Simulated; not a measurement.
# 128-atom supercell of rocksalt NaF

Wanted: energy, pressure and frontier levels of the defect-free cell (PBEsol, HSE06 and r²SCAN).

All numbers are computed with an electronic-structure code (PAW, plane waves).

## (1) The starting cell

128 atoms (64 F, 64 Na); a = 13.096 Å, b = 13.096 Å, c = 13.096 Å, α = 60.00°, β = 60.00°, γ = 60.00°.

Steps to follow: (2) PBEsol cell relaxation at the single k point (½, ½, ½), on 1 × NVIDIA GB300 Max-Q with 8 threads of Arm Neoverse-V2; (3) HSE06 single point at the Γ point alone, on 1 × NVIDIA GB300 Max-Q with 8 threads of Arm Neoverse-V2; (4) r²SCAN single point at the Γ point alone, on 1 × NVIDIA GB300 Max-Q with 8 threads of Arm Neoverse-V2.

## (2) Relaxing cell and atoms with PBEsol

File in.yaml:

```yaml
crystal:
  lattice:
    - [0.000000, 9.260000, 9.260000]
    - [9.260000, 0.000000, 9.260000]
    - [9.260000, 9.260000, 0.000000]
  atoms:
    - { symbol: F, position: [0.375000, 0.125000, 0.125000] }
    - { symbol: F, position: [0.875000, 0.125000, 0.125000] }
    - { symbol: F, position: [0.125000, 0.375000, 0.375000] }
    - { symbol: F, position: [0.375000, 0.625000, 0.125000] }
    - { symbol: F, position: [0.375000, 0.125000, 0.625000] }
    - { symbol: F, position: [0.625000, 0.375000, 0.375000] }
    - { symbol: F, position: [0.875000, 0.625000, 0.125000] }
    - { symbol: F, position: [0.875000, 0.125000, 0.625000] }
    - { symbol: F, position: [0.125000, 0.875000, 0.375000] }
    - { symbol: F, position: [0.125000, 0.375000, 0.875000] }
    - { symbol: F, position: [0.375000, 0.625000, 0.625000] }
    - { symbol: F, position: [0.625000, 0.875000, 0.375000] }
    - { symbol: F, position: [0.625000, 0.375000, 0.875000] }
    - { symbol: F, position: [0.875000, 0.625000, 0.625000] }
    - { symbol: F, position: [0.125000, 0.875000, 0.875000] }
    - { symbol: F, position: [0.625000, 0.875000, 0.875000] }
    - { symbol: F, position: [0.125000, 0.375000, 0.125000] }
    - { symbol: F, position: [0.375000, 0.125000, 0.375000] }
    - { symbol: F, position: [0.625000, 0.375000, 0.125000] }
    - { symbol: F, position: [0.875000, 0.125000, 0.375000] }
    - { symbol: F, position: [0.125000, 0.875000, 0.125000] }
    - { symbol: F, position: [0.125000, 0.375000, 0.625000] }
    - { symbol: F, position: [0.375000, 0.625000, 0.375000] }
    - { symbol: F, position: [0.625000, 0.875000, 0.125000] }
    - { symbol: F, position: [0.375000, 0.125000, 0.875000] }
    - { symbol: F, position: [0.625000, 0.375000, 0.625000] }
    - { symbol: F, position: [0.875000, 0.625000, 0.375000] }
    - { symbol: F, position: [0.875000, 0.125000, 0.875000] }
    - { symbol: F, position: [0.125000, 0.875000, 0.625000] }
    - { symbol: F, position: [0.375000, 0.625000, 0.875000] }
    - { symbol: F, position: [0.625000, 0.875000, 0.625000] }
    - { symbol: F, position: [0.875000, 0.625000, 0.875000] }
    - { symbol: F, position: [0.125000, 0.125000, 0.375000] }
    - { symbol: F, position: [0.375000, 0.375000, 0.125000] }
    - { symbol: F, position: [0.625000, 0.125000, 0.375000] }
    - { symbol: F, position: [0.875000, 0.375000, 0.125000] }
    - { symbol: F, position: [0.125000, 0.625000, 0.375000] }
    - { symbol: F, position: [0.375000, 0.875000, 0.125000] }
    - { symbol: F, position: [0.125000, 0.125000, 0.875000] }
    - { symbol: F, position: [0.375000, 0.375000, 0.625000] }
    - { symbol: F, position: [0.625000, 0.625000, 0.375000] }
    - { symbol: F, position: [0.875000, 0.875000, 0.125000] }
    - { symbol: F, position: [0.625000, 0.125000, 0.875000] }
    - { symbol: F, position: [0.875000, 0.375000, 0.625000] }
    - { symbol: F, position: [0.125000, 0.625000, 0.875000] }
    - { symbol: F, position: [0.375000, 0.875000, 0.625000] }
    - { symbol: F, position: [0.625000, 0.625000, 0.875000] }
    - { symbol: F, position: [0.875000, 0.875000, 0.625000] }
    - { symbol: F, position: [0.125000, 0.125000, 0.125000] }
    - { symbol: F, position: [0.625000, 0.125000, 0.125000] }
    - { symbol: F, position: [0.125000, 0.625000, 0.125000] }
    - { symbol: F, position: [0.125000, 0.125000, 0.625000] }
    - { symbol: F, position: [0.375000, 0.375000, 0.375000] }
    - { symbol: F, position: [0.625000, 0.625000, 0.125000] }
    - { symbol: F, position: [0.625000, 0.125000, 0.625000] }
    - { symbol: F, position: [0.875000, 0.375000, 0.375000] }
    - { symbol: F, position: [0.125000, 0.625000, 0.625000] }
    - { symbol: F, position: [0.375000, 0.875000, 0.375000] }
    - { symbol: F, position: [0.375000, 0.375000, 0.875000] }
    - { symbol: F, position: [0.625000, 0.625000, 0.625000] }
    - { symbol: F, position: [0.875000, 0.875000, 0.375000] }
    - { symbol: F, position: [0.875000, 0.375000, 0.875000] }
    - { symbol: F, position: [0.375000, 0.875000, 0.875000] }
    - { symbol: F, position: [0.875000, 0.875000, 0.875000] }
    - { symbol: Na, position: [0.000000, 0.000000, 0.000000] }
    - { symbol: Na, position: [0.500000, 0.000000, 0.000000] }
    - { symbol: Na, position: [0.000000, 0.500000, 0.000000] }
    - { symbol: Na, position: [0.000000, 0.000000, 0.500000] }
    - { symbol: Na, position: [0.250000, 0.250000, 0.250000] }
    - { symbol: Na, position: [0.500000, 0.500000, 0.000000] }
    - { symbol: Na, position: [0.500000, 0.000000, 0.500000] }
    - { symbol: Na, position: [0.750000, 0.250000, 0.250000] }
    - { symbol: Na, position: [0.000000, 0.500000, 0.500000] }
    - { symbol: Na, position: [0.250000, 0.750000, 0.250000] }
    - { symbol: Na, position: [0.250000, 0.250000, 0.750000] }
    - { symbol: Na, position: [0.500000, 0.500000, 0.500000] }
    - { symbol: Na, position: [0.750000, 0.750000, 0.250000] }
    - { symbol: Na, position: [0.750000, 0.250000, 0.750000] }
    - { symbol: Na, position: [0.250000, 0.750000, 0.750000] }
    - { symbol: Na, position: [0.750000, 0.750000, 0.750000] }
    - { symbol: Na, position: [0.000000, 0.000000, 0.250000] }
    - { symbol: Na, position: [0.250000, 0.250000, 0.000000] }
    - { symbol: Na, position: [0.500000, 0.000000, 0.250000] }
    - { symbol: Na, position: [0.750000, 0.250000, 0.000000] }
    - { symbol: Na, position: [0.000000, 0.500000, 0.250000] }
    - { symbol: Na, position: [0.250000, 0.750000, 0.000000] }
    - { symbol: Na, position: [0.000000, 0.000000, 0.750000] }
    - { symbol: Na, position: [0.250000, 0.250000, 0.500000] }
    - { symbol: Na, position: [0.500000, 0.500000, 0.250000] }
    - { symbol: Na, position: [0.750000, 0.750000, 0.000000] }
    - { symbol: Na, position: [0.500000, 0.000000, 0.750000] }
    - { symbol: Na, position: [0.750000, 0.250000, 0.500000] }
    - { symbol: Na, position: [0.000000, 0.500000, 0.750000] }
    - { symbol: Na, position: [0.250000, 0.750000, 0.500000] }
    - { symbol: Na, position: [0.500000, 0.500000, 0.750000] }
    - { symbol: Na, position: [0.750000, 0.750000, 0.500000] }
    - { symbol: Na, position: [0.000000, 0.250000, 0.000000] }
    - { symbol: Na, position: [0.250000, 0.000000, 0.250000] }
    - { symbol: Na, position: [0.500000, 0.250000, 0.000000] }
    - { symbol: Na, position: [0.750000, 0.000000, 0.250000] }
    - { symbol: Na, position: [0.000000, 0.750000, 0.000000] }
    - { symbol: Na, position: [0.000000, 0.250000, 0.500000] }
    - { symbol: Na, position: [0.250000, 0.500000, 0.250000] }
    - { symbol: Na, position: [0.500000, 0.750000, 0.000000] }
    - { symbol: Na, position: [0.250000, 0.000000, 0.750000] }
    - { symbol: Na, position: [0.500000, 0.250000, 0.500000] }
    - { symbol: Na, position: [0.750000, 0.500000, 0.250000] }
    - { symbol: Na, position: [0.750000, 0.000000, 0.750000] }
    - { symbol: Na, position: [0.000000, 0.750000, 0.500000] }
    - { symbol: Na, position: [0.250000, 0.500000, 0.750000] }
    - { symbol: Na, position: [0.500000, 0.750000, 0.500000] }
    - { symbol: Na, position: [0.750000, 0.500000, 0.750000] }
    - { symbol: Na, position: [0.250000, 0.000000, 0.000000] }
    - { symbol: Na, position: [0.750000, 0.000000, 0.000000] }
    - { symbol: Na, position: [0.000000, 0.250000, 0.250000] }
    - { symbol: Na, position: [0.250000, 0.500000, 0.000000] }
    - { symbol: Na, position: [0.250000, 0.000000, 0.500000] }
    - { symbol: Na, position: [0.500000, 0.250000, 0.250000] }
    - { symbol: Na, position: [0.750000, 0.500000, 0.000000] }
    - { symbol: Na, position: [0.750000, 0.000000, 0.500000] }
    - { symbol: Na, position: [0.000000, 0.750000, 0.250000] }
    - { symbol: Na, position: [0.000000, 0.250000, 0.750000] }
    - { symbol: Na, position: [0.250000, 0.500000, 0.500000] }
    - { symbol: Na, position: [0.500000, 0.750000, 0.250000] }
    - { symbol: Na, position: [0.500000, 0.250000, 0.750000] }
    - { symbol: Na, position: [0.750000, 0.500000, 0.500000] }
    - { symbol: Na, position: [0.000000, 0.750000, 0.750000] }
    - { symbol: Na, position: [0.500000, 0.750000, 0.750000] }
kpoints:
  mp_grid: { grid: [1, 1, 1], shift: [0.5, 0.5, 0.5] }
hamiltonian:
  xc: pbesol
scf:
  occupations: { method: fermi_dirac, width: 0.01 }
relax:
  f_tol: 0.03
  max_steps: 80
  escape_saddle: false
  adjacent_minimum: "off"
  cell: { fix: [shape] }
output:
  forces: true
  eigenvalues: true
  populations: true
```

The log of this run was not kept. Its report gave:

```tsv
item	value
plane waves	30923
k points	1
bands	640
electrons	1024
SCF iterations of the last step	3
free energy (eV)	-145851.0363
E at zero smearing (eV)	-145851.0363
Fermi energy (eV)	4.303
largest force (eV/Å)	0.000 on atom 1
pressure (GPa)	-0.03
```

Run time: 4 s. Hardware: 1 × NVIDIA GB300 Max-Q with 8 threads of Arm Neoverse-V2, shared host; peak host memory 2.2 GiB.

Recorded steps of the relaxation (solves on a freshly chosen basis count as rows, and their energies jump a little):

```tsv
accepted step	energy change (eV)	largest force component (eV/Å)	SCF cycles	pressure (GPa)
1	0.000	0.000	7	-0.03
2	0.000	0.000	3	-0.03
```

|  | before | after | change |
| --- | --- | --- | --- |
| a (Å) | 13.096 | 13.096 | +0.00 % |
| b (Å) | 13.096 | 13.096 | +0.00 % |
| c (Å) | 13.096 | 13.096 | +0.00 % |
| volume (Å³/atom) | 12.407 | 12.407 | +0.00 % |

Bonds in the relaxed cell, counted within a distance cut:

```tsv
pair	count	mean (Å)	spread (Å)	least	most
F–Na	384	2.315	0.000	2.315	2.315
```

Top filled level 0.908 eV, lowest empty level 7.691 eV: 6.78 eV apart at the single k point (½, ½, ½).

## (3) HSE06 on the final geometry

in.yaml: that of step 2 with these lines changed.

```diff
@@ -135,13 +135,7 @@
 kpoints:
-  mp_grid: { grid: [1, 1, 1], shift: [0.5, 0.5, 0.5] }
+  mp_grid: { grid: [1, 1, 1] }
 hamiltonian:
-  xc: pbesol
+  xc: hse06
 scf:
   occupations: { method: fermi_dirac, width: 0.01 }
-relax:
-  f_tol: 0.03
-  max_steps: 80
-  escape_saddle: false
-  adjacent_minimum: "off"
-  cell: { fix: [shape] }
 output:
@@ -150 +144,2 @@
   populations: true
+  eigenstates: { kpoints: [[0, 0, 0]], e_range: [-6.0, 6.0], localisation: true }
```

The log of this run was not kept. Its report gave:

```tsv
item	value
plane waves	30923
k points	1
bands	640
electrons	1024
SCF iterations	13
outer exchange loops	2
free energy (eV)	-147035.8811
E at zero smearing (eV)	-147035.8811
Fermi energy (eV)	3.606
largest force (eV/Å)	0.000 on atom 1
```

Wall time 73 s (1 × NVIDIA GB300 Max-Q with 8 threads of Arm Neoverse-V2, shared host); peak host memory 6.2 GiB.

Spacing of the frontier levels at the Γ point alone: 8.50 eV (-0.648 to 7.848 eV).

The states next to the gap (eigenstates.tsv), from the top filled level:

```tsv
level (eV)	spin	filling	atoms sharing it	main element	its share	largest atom
-0.14	both	2.00	38.6	F	0.97	–
-0.14	both	2.00	46.4	F	0.97	–
-0.14	both	2.00	48.3	F	0.97	–
-0.14	both	2.00	49.2	F	0.97	–
0.00	both	2.00	67.5	F	0.97	–
0.00	both	2.00	67.5	F	0.97	–
0.00	both	2.00	67.5	F	0.97	–
8.50	both	0.00	127.3	Na	0.54	–
```

The forces are under 0.005 eV/Å at this level too; no stress was asked, so this says nothing of the cell.

[end of part 1 of 2]
